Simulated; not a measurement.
# ZnCdO: from a guess to a relaxed structure, part 2 of 4

Aim: relax a trial structure of ZnCdO and see where it ends.

DFT PBE, scalar-relativistic, plane waves, PAW. Earlier steps stand in the parts before.

### 4 Coarse relaxation

The input, input.yaml:

```yaml
crystal:
  lattice:
    - [5.11357066, 0.0, 0.0]
    - [-2.55678533, 4.4284821, 0.0]
    - [0.0, 0.0, 4.47443418]
  atoms:
    - { symbol: Zn, position: [0.33333333, 0.66666667, 0.0] }
    - { symbol: Zn, position: [0.66666667, 0.33333333, 0.0] }
    - { symbol: Cd, position: [0.33333333, 0.66666667, 0.5] }
    - { symbol: Cd, position: [0.66666667, 0.33333333, 0.5] }
    - { symbol: O, position: [0.0, 0.0, 0.18280819] }
    - { symbol: O, position: [0.0, 0.0, 0.81719181] }
basis:
  ecutwfc: 420
kpoints:
  mp_grid: { grid: [6, 6, 4] }
hamiltonian:
  xc: pbe
scf:
  occupations: { method: gaussian, width: 0.1 }
  lower_state_search: "off"
output:
  forces: true
  stress: true
  eigenvalues: true
relax:
  adjacent_minimum: "off"
  f_tol: 0.04
  max_steps: 70
  cell: { stress_tol: 0.4 }
```

On the command line:

```sh
$ dft run input.yaml --threads 1 --pin off --max-ram 2560MiB --backend cpu --events-out ev --progress --plain --runs-dir out
```

Output:

```text
Warning: RAYON_NUM_THREADS=1 ignored (pool sized by the plan → 1); use --threads N
Engine: dft, x86_64-unknown-linux-gnu
Pseudopotentials: kind: paw
Pseudopotential: Zn, paw, valence charge 12, recommended cutoff 420 eV (normal), Zn.paw
Pseudopotential: Cd, paw, valence charge 20, recommended cutoff 420 eV (normal), Cd.paw
Pseudopotential: O, paw, valence charge 6, recommended cutoff 420 eV (normal), O.paw
Functional definition: PBE
  parameter kappa = 0.804
  parameter beta = 0.06672455060314922
  exchange = pbe_x(kappa = kappa, mu = beta*pi^2/3)
  correlation = pbe_c(beta = beta)
Crystal: 6 atoms, lattice volume = 101.325 Å³
Basis set: ecut = 420 eV, 2001 PW (Γ), exchange–correlation on 72×72×60 points (8 copies of the dense FFT grid, shifted against one another)
Bands: 46, of which v1, the nominal top of the filled ones, is band 38 counted from 1 (37 counted from 0)
Symmetry: 24 space group operations
Space group: P6/mmm (ITA 191), of the structure as read, at distance tolerance 4.7e-5 Å
k-points: 21 of 144
Non-local potential: Zn, projectors of the file, l = 0: 2, l = 1: 2, l = 2: 3, l = 3: 1
Non-local potential: Cd, projectors of the file, l = 0: 3, l = 1: 2, l = 2: 2, l = 3: 1
Non-local potential: O, projectors of the file, l = 0: 2, l = 1: 2, l = 2: 1
PAW form: soft (Blöchl's): semilocal exchange-correlation on the pseudo side does not see the compensation charge
PAW one-centre angular grid: Zn, 590 points (default); XC on 64 Gauss nodes
PAW one-centre angular grid: Cd, 590 points (default); XC on 64 Gauss nodes
PAW one-centre angular grid: O, 110 points (default); XC on 64 Gauss nodes
Initial density: superposition of atomic densities (neutral atoms: chi_scale 0, normalization atom), corrected by the library's trained network
Initial wavefunctions: pseudopotential atomic-orbital guess
Functional: x = pbe(κ = 0.804, μ = 0.2195149727645171), c = pbe(β = 0.06672455060314922)
SCF iter   1: F=—  HF=-24272.880013 eV  |F-HF|=—  |Δ(HF+E_count)|=         —  Δρ=5.20e-3  dr2=3.63e-2  ethr=1.77e-3  ⟨swp⟩=6.9  Hψ=3686  notcnv=0  defer=3
preconditioner: auto → Kerker (q_TF=auto, 2.601 Å⁻¹)  [metal: Δε(μ)=0.043 eV  Ē_g=11.388 eV  σ=0.100 eV  W_gap=0.23  n_scr=26 (ndim 8)  ℏωp=28.6 eV  f_vac=0.009  D(μ)=2.80/eV (n_scr^D=20)]
SCF iter   2: F=—  HF=-24272.878682 eV  |F-HF|=—  |Δ(HF+E_count)|=   1.33e-3  Δρ=2.71e-3  dr2=1.21e-2  ethr=4.78e-5  ⟨swp⟩=1.5  Hψ=1264  notcnv=0  defer=3
SCF iter   3: F=—  HF=-24272.878194 eV  |F-HF|=—  |Δ(HF+E_count)|=   4.88e-4  Δρ=1.16e-3  dr2=1.08e-3  ethr=1.60e-5  ⟨swp⟩=2.0  Hψ=1167  notcnv=0  defer=3
SCF iter   4: F=—  HF=-24272.877777 eV  |F-HF|=—  |Δ(HF+E_count)|=   4.17e-4  Δρ=6.26e-4  dr2=1.40e-4  ethr=1.43e-6  ⟨swp⟩=2.0  Hψ=1398  notcnv=0  defer=3
SCF iter   5: F=—  HF=-24272.877772 eV  |F-HF|=—  |Δ(HF+E_count)|=   4.88e-6  Δρ=2.71e-4  dr2=1.15e-4  ethr=1.84e-7  ⟨swp⟩=2.0  Hψ=1540  notcnv=0  defer=3
SCF iter   6: F=—  HF=-24272.877758 eV  |F-HF|=—  |Δ(HF+E_count)|=   1.43e-5  Δρ=5.16e-5  dr2=2.41e-6  ethr=1.52e-7  ⟨swp⟩=1.6  Hψ=940  notcnv=0  defer=3
SCF iter   7: F=—  HF=-24272.877645 eV  |F-HF|=—  |Δ(HF+E_count)|=   1.12e-4  Δρ=1.51e-5  dr2=1.73e-7  ethr=3.17e-9  ⟨swp⟩=2.0  Hψ=1560  notcnv=0  defer=3
SCF iter   8: F=-24272.877645 eV  HF=-24272.877645 eV  |F-HF|=6.62e-9  |Δ(HF+E_count)|=   1.96e-8  Δρ=4.16e-6  dr2=2.00e-8  ethr=1.32e-10  ⟨swp⟩=8.2  Hψ=3909  notcnv=0
SCF 1 converged in 8 iterations: F = -24272.877645 eV  dr2 = 2.00e-8
relax step   1: F+E_penalty+E_count = -24272.87764517 eV  Δ(F+E_penalty+E_count) = +0.000e0 eV  max|allowed force component| = 3.118e0 eV/Å  Δτ_max = 0.0000 Å  P = +11.530 GPa  Ω = 101.325 Å³  (8 SCF iters, dr2 threshold 1.00e-7 eV, accepted)
Crystal: 6 atoms, lattice volume = 104.795 Å³
Basis set: ecut = 420 eV, 2085 PW (Γ), exchange–correlation on 72×72×60 points (8 copies of the dense FFT grid, shifted against one another)
Initial density: handed on by an earlier stage of this run
Initial wavefunctions: those handed on with the density
iter 1 solved again at ethr=1.92e-4 eV; its pass at ethr=3.10e-3 eV (dr2=1.46e-1 eV) is discarded
SCF iter   1: F=—  HF=-24274.270593 eV  |F-HF|=—  |Δ(HF+E_count)|=         —  Δρ=2.12e-2  dr2=1.47e-1  ethr=1.92e-4  ⟨swp⟩=1.7  Hψ=4765  notcnv=0
preconditioner: auto → LDOS  [insulator: Δε(μ)=0.147 eV  Ē_g=11.238 eV  σ=0.100 eV  W_gap=0.60  n_scr=26 (ndim 8)  ℏωp=28.1 eV  f_vac=0.016  D(μ)=1.33/eV (n_scr^D=8)  ε∞_Penn≈7.3  β→1.0]
SCF iter   2: F=—  HF=-24274.281671 eV  |F-HF|=—  |Δ(HF+E_count)|=   1.11e-2  Δρ=1.14e-2  dr2=1.51e-1  ethr=1.92e-4  ⟨swp⟩=2.0  Hψ=1763  notcnv=0
SCF iter   3: F=—  HF=-24274.263257 eV  |F-HF|=—  |Δ(HF+E_count)|=   1.84e-2  Δρ=1.55e-3  dr2=9.93e-4  ethr=1.92e-4  ⟨swp⟩=2.0  Hψ=1304  notcnv=0  defer=3
SCF iter   4: F=—  HF=-24274.263504 eV  |F-HF|=—  |Δ(HF+E_count)|=   2.47e-4  Δρ=9.80e-4  dr2=6.38e-4  ethr=1.31e-6  ⟨swp⟩=2.0  Hψ=1695  notcnv=0  defer=3
SCF iter   5: F=—  HF=-24274.263220 eV  |F-HF|=—  |Δ(HF+E_count)|=   2.84e-4  Δρ=1.46e-4  dr2=1.23e-5  ethr=8.40e-7  ⟨swp⟩=2.0  Hψ=1456  notcnv=0  defer=3
SCF iter   6: F=—  HF=-24274.263532 eV  |F-HF|=—  |Δ(HF+E_count)|=   3.12e-4  Δρ=5.34e-5  dr2=2.40e-6  ethr=1.62e-8  ⟨swp⟩=2.0  Hψ=1709  notcnv=0  defer=3
SCF iter   7: F=-24274.263532 eV  HF=-24274.263532 eV  |F-HF|=2.64e-8  |Δ(HF+E_count)|=   3.19e-7  Δρ=1.32e-5  dr2=1.14e-7  ethr=7.89e-10  ⟨swp⟩=9.0  Hψ=4608  notcnv=0
SCF 2 converged in 7 iterations: F = -24274.263532 eV  dr2 = 1.14e-7
relax step   2: F+E_penalty+E_count = -24274.26353228 eV  Δ(F+E_penalty+E_count) = -1.386e0 eV  max|allowed force component| = 2.709e0 eV/Å  Δτ_max = 0.0753 Å  P = +5.294 GPa  Ω = 104.795 Å³  energy of the carried Pulay correction = -6.748e-3 eV  (7 SCF iters, dr2 threshold 6.00e-7 eV, accepted)
Crystal: 6 atoms, lattice volume = 107.628 Å³
Basis set: ecut = 420 eV, 2135 PW (Γ), exchange–correlation on 72×72×60 points (8 copies of the dense FFT grid, shifted against one another)
SCF iter   1: F=—  HF=-24275.398010 eV  |F-HF|=—  |Δ(HF+E_count)|=         —  Δρ=5.40e-2  dr2=6.58e0  ethr=3.10e-3  ⟨swp⟩=7.3  Hψ=4128  notcnv=0  defer=3
preconditioner: auto → LDOS  [metal: Δε(μ)=0.038 eV  Ē_g=11.869 eV  σ=0.100 eV  W_gap=0.21  n_scr=28 (ndim 8)  ℏωp=27.7 eV  f_vac=0.043  D(μ)=3.03/eV (n_scr^D=20)  β→1.0]
SCF iter   2: F=—  HF=-24274.805963 eV  |F-HF|=—  |Δ(HF+E_count)|=   5.92e-1  Δρ=3.15e-2  dr2=1.44e0  ethr=3.10e-3  ⟨swp⟩=2.4  Hψ=1904  notcnv=0  defer=39
SCF iter   3: F=—  HF=-24274.740300 eV  |F-HF|=—  |Δ(HF+E_count)|=   6.57e-2  Δρ=4.92e-3  dr2=2.11e-2  ethr=1.89e-3  ⟨swp⟩=2.0  Hψ=1656  notcnv=0  defer=37
SCF iter   4: F=—  HF=-24274.737935 eV  |F-HF|=—  |Δ(HF+E_count)|=   2.36e-3  Δρ=2.64e-3  dr2=4.86e-3  ethr=2.77e-5  ⟨swp⟩=2.0  Hψ=1774  notcnv=0  defer=37
SCF iter   5: F=—  HF=-24274.736830 eV  |F-HF|=—  |Δ(HF+E_count)|=   1.10e-3  Δρ=4.94e-4  dr2=1.50e-4  ethr=6.40e-6  ⟨swp⟩=2.0  Hψ=1727  notcnv=0  defer=37
SCF iter   6: F=—  HF=-24274.737126 eV  |F-HF|=—  |Δ(HF+E_count)|=   2.95e-4  Δρ=4.10e-4  dr2=1.23e-4  ethr=1.98e-7  ⟨swp⟩=3.0  Hψ=1878  notcnv=0  defer=37
SCF iter   7: F=—  HF=-24274.737084 eV  |F-HF|=—  |Δ(HF+E_count)|=   4.16e-5  Δρ=6.73e-5  dr2=4.21e-6  ethr=1.61e-7  ⟨swp⟩=2.1  Hψ=1390  notcnv=0  defer=37
SCF iter   8: F=-24274.737085 eV  HF=-24274.737085 eV  |F-HF|=3.59e-8  |Δ(HF+E_count)|=   8.97e-7  Δρ=1.24e-5  dr2=9.95e-8  ethr=7.89e-10  ⟨swp⟩=11.6  Hψ=5109  notcnv=0
SCF 3 converged in 8 iterations: F = -24274.737085 eV  dr2 = 9.95e-8
relax step   3: F+E_penalty+E_count = -24274.73708498 eV  Δ(F+E_penalty+E_count) = -4.736e-1 eV  max|allowed force component| = 6.377e0 eV/Å  Δτ_max = 0.1938 Å  P = +8.529 GPa  Ω = 107.628 Å³  energy of the carried Pulay correction = -1.209e-2 eV  (8 SCF iters, dr2 threshold 6.00e-7 eV, accepted)
[... from here on, the SCF cycles and remarks between the steps are left out ...]
relax step   4: F+E_penalty+E_count = -24275.11243687 eV  Δ(F+E_penalty+E_count) = -3.754e-1 eV  max|allowed force component| = 1.574e0 eV/Å  Δτ_max = 0.1051 Å  P = +1.775 GPa  Ω = 109.063 Å³  energy of the carried Pulay correction = -1.474e-2 eV  (8 SCF iters, dr2 threshold 6.00e-7 eV, accepted)
relax step   5: F+E_penalty+E_count = -24275.33219454 eV  Δ(F+E_penalty+E_count) = -2.198e-1 eV  max|allowed force component| = 4.043e-1 eV/Å  Δτ_max = 0.0540 Å  P = -0.417 GPa  Ω = 113.688 Å³  energy of the carried Pulay correction = -2.305e-2 eV  (7 SCF iters, dr2 threshold 6.00e-7 eV, accepted)
relax step   6: F+E_penalty+E_count = -24275.34820398 eV  Δ(F+E_penalty+E_count) = -1.601e-2 eV  max|allowed force component| = 6.682e-2 eV/Å  Δτ_max = 0.0161 Å  P = -0.928 GPa  Ω = 114.579 Å³  energy of the carried Pulay correction = -2.461e-2 eV  (6 SCF iters, dr2 threshold 6.00e-7 eV, accepted)
relax step   7: F+E_penalty+E_count = -24275.37164781 eV  Δ(F+E_penalty+E_count) = -2.344e-2 eV  max|allowed force component| = 2.140e-1 eV/Å  Δτ_max = 0.0011 Å  P = +0.088 GPa  Ω = 111.059 Å³  energy of the carried Pulay correction = -1.837e-2 eV  (7 SCF iters, dr2 threshold 6.00e-7 eV, accepted)
relax step   8: F+E_penalty+E_count = -24275.37303906 eV  Δ(F+E_penalty+E_count) = -1.391e-3 eV  max|allowed force component| = 2.815e-2 eV/Å  Δτ_max = 0.0038 Å  P = +0.034 GPa  Ω = 110.824 Å³  energy of the carried Pulay correction = -1.795e-2 eV  (5 SCF iters, dr2 threshold 6.00e-7 eV, accepted)
relax step   9: F+E_penalty+E_count = -24275.44168892 eV  Δ(F+E_penalty+E_count) = -6.865e-2 eV  max|allowed force component| = 1.547e-1 eV/Å  Δτ_max = 0.0000 Å  P = +0.857 GPa  Ω = 110.824 Å³  stress off target by 2.00e0 GPa  SCF on the basis re-selected at this cell (its energy is not comparable with the rows above)  (7 SCF iters)
relax step  10: F+E_penalty+E_count = -24275.45953196 eV  Δ(F+E_penalty+E_count) = -1.784e-2 eV  max|allowed force component| = 2.159e-1 eV/Å  Δτ_max = 0.0127 Å  P = +0.158 GPa  Ω = 112.882 Å³  energy of the carried Pulay correction = -2.734e-3 eV  (6 SCF iters, dr2 threshold 6.00e-7 eV, accepted)
relax step  11: F+E_penalty+E_count = -24275.45891801 eV  Δ(F+E_penalty+E_count) = +6.139e-4 eV  max|allowed force component| = 1.829e-2 eV/Å  Δτ_max = 0.0096 Å  P = -0.091 GPa  Ω = 114.214 Å³  energy of the carried Pulay correction = -5.040e-3 eV  (6 SCF iters, dr2 threshold 6.00e-7 eV, accepted)
relax step  12: F+E_penalty+E_count = -24275.45961130 eV  Δ(F+E_penalty+E_count) = -6.933e-4 eV  max|allowed force component| = 4.896e-3 eV/Å  Δτ_max = 0.0025 Å  P = -0.021 GPa  Ω = 114.117 Å³  energy of the carried Pulay correction = -5.141e-3 eV  (5 SCF iters, dr2 threshold 5.39e-7 eV, accepted)
iter 1 solved again at ethr=5.68e-7 eV; its pass at ethr=3.10e-3 eV (dr2=4.32e-4 eV) is discarded
SCF iter   1: F=—  HF=-24275.463097 eV  |F-HF|=—  |Δ(HF+E_count)|=         —  Δρ=3.53e-4  dr2=8.49e-6  ethr=5.68e-7  ⟨swp⟩=3.0  Hψ=5559  notcnv=0
preconditioner: auto → LDOS  [metal: Δε(μ)=0.023 eV  Ē_g=11.187 eV  σ=0.100 eV  W_gap=0.13  n_scr=28 (ndim 8)  ℏωp=26.9 eV  f_vac=0.040  D(μ)=3.41/eV (n_scr^D=20)  β→1.0]
SCF iter   2: F=—  HF=-24275.464727 eV  |F-HF|=—  |Δ(HF+E_count)|=   1.63e-3  Δρ=1.10e-4  dr2=1.07e-5  ethr=1.12e-8  ⟨swp⟩=2.0  Hψ=1602  notcnv=0
SCF iter   3: F=—  HF=-24275.464722 eV  |F-HF|=—  |Δ(HF+E_count)|=   5.05e-6  Δρ=6.42e-5  dr2=2.76e-6  ethr=1.12e-8  ⟨swp⟩=2.0  Hψ=1378  notcnv=0
SCF iter   4: F=—  HF=-24275.464725 eV  |F-HF|=—  |Δ(HF+E_count)|=   3.16e-6  Δρ=1.55e-5  dr2=1.82e-7  ethr=3.63e-9  ⟨swp⟩=2.0  Hψ=1311  notcnv=0
SCF iter   5: F=—  HF=-24275.464727 eV  |F-HF|=—  |Δ(HF+E_count)|=   1.62e-6  Δρ=5.55e-6  dr2=2.78e-8  ethr=2.39e-10  ⟨swp⟩=2.6  Hψ=1640  notcnv=0
SCF iter   6: F=-24275.464727 eV  HF=-24275.464727 eV  |F-HF|=1.16e-9  |Δ(HF+E_count)|=   5.76e-8  Δρ=1.04e-6  dr2=6.93e-10  ethr=5.05e-12  ⟨swp⟩=2.5  Hψ=3769  notcnv=0
SCF 13 converged in 6 iterations: F = -24275.464727 eV  dr2 = 6.93e-10
relax step  13: F+E_penalty+E_count = -24275.46472697 eV  Δ(F+E_penalty+E_count) = -5.116e-3 eV  max|allowed force component| = 5.739e-3 eV/Å  Δτ_max = 0.0000 Å  P = -0.038 GPa  Ω = 114.117 Å³  stress off target by 6.96e-2 GPa  SCF on the basis re-selected at this cell (its energy is not comparable with the rows above)  (6 SCF iters)
basis re-selected at this cell: Δ(F+E_penalty+E_count) = -5.116e-3 eV, ΔP = -0.016 GPa vs the last step (what re-selecting the basis moved, of the pressure what is left beyond the Pulay correction that the steps carried, after the strain that the cell walked since its last selection, with what the two solves' SCF thresholds leave and, on support functions, any second-order correction that the steps lacked; it is no measure of the basis error at this ecutwfc). This SCF's stress stands 6.96e-2 GPa from its target on what of the cell is left free (relax.cell.stress_tol is 4.00e-1 GPa) and its largest allowed force component is 5.74e-3 eV/Å (relax.f_tol is 4.00e-2 eV/Å): within both
SCF converged after 6 iterations
Free energy (F): -24275.464727 eV
Harris-Foulkes:  -24275.464727 eV  (|F-HF|=1.16e-9)
Internal energy: -24275.447695 eV  (E = F + TS)
E sigma→0 (E₀):  -24275.456211 eV
Entropy (-TS):   -0.017032 eV (-2.839 meV/atom)
Fermi energy:    8.199783 eV
--- Per-component energies (eV) ---
  E_band       = -999.327466
  E_kinetic    = 1611.972567
  E_local      = -11320.201003  (includes V_loc(G=0)·N_el)
  E_nonlocal   = 1386.255506
  E_hartree    = 4993.771439
  E_xc         = -770.870826
  E_vxc        = -728.841804  (∫ρ·V_xc dr)
  E_paw        = -12131.484342  (= ΣΔE_a)
  E_vpaw       = -1936.058745  (= ΣTr[D̂ρ^β])
  E_aug_tail   = 0.003780  (compensation charges beyond the density's cutoff)
  E_ewald      = -8044.894816
  E_smearing   = -0.017032  (= −TS)
  E_closure    = 0.000000  (closes the sum)
  Σ components = -24275.464727   (vs F -24275.464727, Δ=0.00e0)
--- Forces (eV/Å), atoms counted from 1 ---
  atom   1  Zn    -0.00000000    -0.00000000     0.00000000
  atom   2  Zn     0.00000000     0.00000000     0.00000000
  atom   3  Cd     0.00000000    -0.00000000     0.00000000
  atom   4  Cd     0.00000000     0.00000000     0.00000000
  atom   5  O      0.00000000     0.00000000    -0.00573901
  atom   6  O      0.00000000     0.00000000     0.00573901
  max |Σ_I F_I| component: 1.85e-17 eV/Å
--- Stress (GPa, compression-positive) ---
       -0.069645       0.000000       0.000000
        0.000000      -0.069645       0.000000
        0.000000       0.000000       0.026779
  P = ⅓ Tr σ = -0.0375 GPa (-0.375 kbar)
--- Band table (eV; the first three rows and the last of 21) ---
  k-point 0: bands = ["-94.6771", "-94.6711", "-55.7546", "-55.7546", "-55.7136", "-55.7129", "-55.7129", "-55.7063", "-14.7698", "-6.1013", "-1.1797", "-0.7884", "-0.7884", "-0.7736", "-0.7736", "-0.6618", "-0.4580", "-0.4580", "-0.3142", "-0.3142", "0.6342", "1.2641", "1.2641", "1.3476", "1.3476", "1.3525", "1.4119", "1.4119", "1.5710", "1.5710", "1.7167", "2.7149", "3.0535", "3.0535", "7.2327", "7.3038", "7.7874", "7.7874", "8.6616", "9.2482", "9.2482", "12.2502", "13.5312", "13.5312", "13.9920", "13.9920"]
  k-point 1: bands = ["-94.6771", "-94.6711", "-55.7546", "-55.7546", "-55.7136", "-55.7129", "-55.7129", "-55.7064", "-14.7687", "-6.1226", "-1.0998", "-0.7747", "-0.7747", "-0.7681", "-0.7681", "-0.5413", "-0.4535", "-0.4535", "-0.3038", "-0.3038", "0.9439", "1.2658", "1.2658", "1.3443", "1.3443", "1.3515", "1.3701", "1.3701", "1.5453", "1.5453", "1.5772", "2.7212", "3.0641", "3.0641", "4.6590", "7.7362", "7.7362", "8.8251", "9.6626", "9.6626", "10.5322", "11.0789", "12.4342", "12.4342", "14.1398", "14.3203"]
  k-point 2: bands = ["-94.6771", "-94.6711", "-55.7546", "-55.7546", "-55.7136", "-55.7129", "-55.7129", "-55.7064", "-14.7675", "-6.1436", "-1.0191", "-0.7732", "-0.7732", "-0.7499", "-0.7499", "-0.4489", "-0.4489", "-0.4016", "-0.2933", "-0.2933", "1.1996", "1.2685", "1.2685", "1.3188", "1.3188", "1.3505", "1.3505", "1.4179", "1.5187", "1.5187", "1.6763", "2.6567", "3.0744", "3.0744", "3.3445", "7.6866", "7.6866", "9.1190", "10.1948", "10.6532", "10.6532", "10.9910", "10.9910", "13.3600", "14.1545", "14.8297"]
  k-point 20: bands = ["-94.6741", "-94.6741", "-55.7581", "-55.7338", "-55.7338", "-55.7100", "-55.7100", "-55.7093", "-14.7610", "-6.1260", "-1.1957", "-0.9313", "-0.9313", "-0.8506", "-0.5671", "-0.5671", "-0.3812", "-0.3812", "-0.2005", "0.1263", "1.1744", "1.2414", "1.2414", "1.2873", "1.3824", "1.3824", "1.4405", "1.4405", "1.5595", "1.7117", "2.0193", "2.1621", "2.1621", "4.6326", "4.6326", "6.0471", "6.0471", "8.1834", "8.1834", "8.4516", "9.7136", "14.4422", "14.7702", "14.7702", "15.0644", "15.0644"]
--- Relaxed structure (11 steps of the walk, 11 accepted, 2 SCFs on fresh bases) ---
  F+E_penalty+E_count = -24275.46472697 eV   max|allowed force component| = 5.739e-3 eV/Å   (the final SCF, on the basis selected at the relaxed cell)
  cell:  # Å, volume = 114.1173 Å³
    - [4.946784265671164, -5.105156650522763e-34, 0.0]
    - [-2.473392132835582, 4.284040841112379, 0.0]
    - [0.0, 0.0, 5.384867582278785]
  atoms:
    - { symbol: Zn, position: [0.3333333333333333, 0.6666666666666666, 2.083869894667964e-18] }
    - { symbol: Zn, position: [0.6666666666666666, 0.3333333333333333, 2.083869894667964e-18] }
    - { symbol: Cd, position: [0.3333333333333333, 0.6666666666666666, 0.5] }
    - { symbol: Cd, position: [0.6666666666666666, 0.3333333333333333, 0.5] }
    - { symbol: O, position: [-3.5035508448882496e-34, 1.4383285096297814e-34, 0.1266271581708826] }
    - { symbol: O, position: [-2.940817097384048e-34, 3.5108806140569497e-35, 0.8733728418291172] }
```

Wall time 97 s (1 thread of Intel Xeon at 2.70GHz, shared host); peak memory 0.47 GiB.

Step by step:

| step | energy from step 1 (eV/cell) | largest force component (eV/Å) | pressure (GPa) | volume (Å³) |
| --- | --- | --- | --- | --- |
| 1 | 0.0000 | 3.1183 | 11.53 | 101.33 |
| 2 | -1.3859 | 2.7090 | 5.29 | 104.79 |
| 3 | -1.8594 | 6.3773 | 8.53 | 107.63 |
| 4 | -2.2348 | 1.5744 | 1.77 | 109.06 |
| 5 | -2.4545 | 0.4043 | -0.42 | 113.69 |
| 6 | -2.4706 | 0.0668 | -0.93 | 114.58 |
| 7 | -2.4940 | 0.2140 | 0.09 | 111.06 |
| 8 | -2.4954 | 0.0282 | 0.03 | 110.82 |
| 9 | -2.5640 | 0.1547 | 0.86 | 110.82 |
| 10 | -2.5819 | 0.2159 | 0.16 | 112.88 |
| 11 | -2.5813 | 0.0183 | -0.09 | 114.21 |
| 12 | -2.5820 | 0.0049 | -0.02 | 114.12 |
| 13 | -2.5871 | 0.0057 | -0.04 | 114.12 |

Step 1 is the start. Steps 9, 13 each repeat the geometry before them on a plane-wave basis chosen anew, so the energy can jump there without any move.

|  | before | after | change |
| --- | --- | --- | --- |
| a (Å) | 5.114 | 4.947 | -3.3 % |
| b (Å) | 5.114 | 4.947 | -3.3 % |
| c (Å) | 4.474 | 5.385 | +20.3 % |
| volume (Å³/atom) | 16.89 | 19.02 | +12.6 % |
| shortest distance (Å) | 1.636 | 1.364 | -16.6 % |
| space group (0.01 Å) | P6/mmm | P6/mmm | same |

Forces and stress were held to the start's 24 operations: a distortion of lower symmetry was not tested.

### 5 Spin check on a coarse mesh

The input, input.yaml:

```yaml
crystal:
  lattice:
    - [4.9467842657, 0.0, 0.0]
    - [-2.4733921328, 4.2840408411, 0.0]
    - [0.0, 0.0, 5.3848675823]
  atoms:
    - { symbol: Zn, position: [0.3333333333, 0.6666666667, 0.0] }
    - { symbol: Zn, position: [0.6666666667, 0.3333333333, 0.0] }
    - { symbol: Cd, position: [0.3333333333, 0.6666666667, 0.5] }
    - { symbol: Cd, position: [0.6666666667, 0.3333333333, 0.5] }
    - { symbol: O, position: [0.0, 0.0, 0.1266271582], spin: 1.0 }
    - { symbol: O, position: [0.0, 0.0, 0.8733728418], spin: 1.0 }
basis:
  ecutwfc: 420
kpoints:
  mp_grid: { grid: [6, 6, 4] }
hamiltonian:
  xc: pbe
scf:
  occupations: { method: gaussian, width: 0.1 }
  lower_state_search: "off"
output:
  forces: true
  stress: true
  eigenvalues: true
  populations: true
magnetization:
  spin_polarized: true
```

On the command line:

```sh
$ dft run input.yaml --threads 1 --pin off --max-ram 2560MiB --backend cpu --events-out ev --progress --plain --runs-dir out
```

Output (excerpt; [...] marks lines left out):

```text
[...]
SCF converged after 30 iterations
Magnetization: 0.3164 μB (38.1582 up, 37.8418 down)
Absolute magnetization: 0.4627 μB (∫|ρ↑−ρ↓|, with the PAW one-centre terms)
Spin contamination: 0.0276 ħ² per cell (⟨S²⟩ above its minimum at these occupations)
[...]
        0.000000       0.026253       0.000000
        0.000000       0.000000       0.062519
  P = ⅓ Tr σ = 0.0383 GPa (0.383 kbar)
--- Band table (eV; the first three rows and the last of 42) ---
[...]
--- Löwdin populations: 6 sites ---
  site symbol       q [e]    m [muB]
     0     Zn     11.5512    -0.0045
     1     Zn     11.5512    -0.0045
     2     Cd     19.4894     0.0103
     3     Cd     19.4894     0.0103
     4      O      6.4411     0.1899
     5      O      6.4411     0.1899
  spilling = 0.013639 (of n_electrons = 76.000000)
```

It took 48 s on 1 thread of Intel Xeon at 2.70GHz, shared host; peak memory 0.51 GiB.

By site:

| atom | moment in the atom's sphere (μB) | Löwdin electrons |
| --- | --- | --- |
| Zn1 | -0.01 | 11.55 |
| Zn2 | -0.01 | 11.55 |
| Cd3 | 0.00 | 19.49 |
| Cd4 | 0.00 | 19.49 |
| O5 | 0.13 | 6.44 |
| O6 | 0.13 | 6.44 |

The Löwdin counts miss 1.04 of the 76 electrons, which the atomic orbitals do not span, so they are no charges.

The same cell is solved with trial moments on O. The largest site moment that stays is 0.13 μB and the cell's total 0.32 μB. The workflow keeps spin only above 0.25 μB on a site, so the next run goes without spin, although a moment survived, so a magnetic state may lie a little lower.

(Continued in part 3 of 4.)
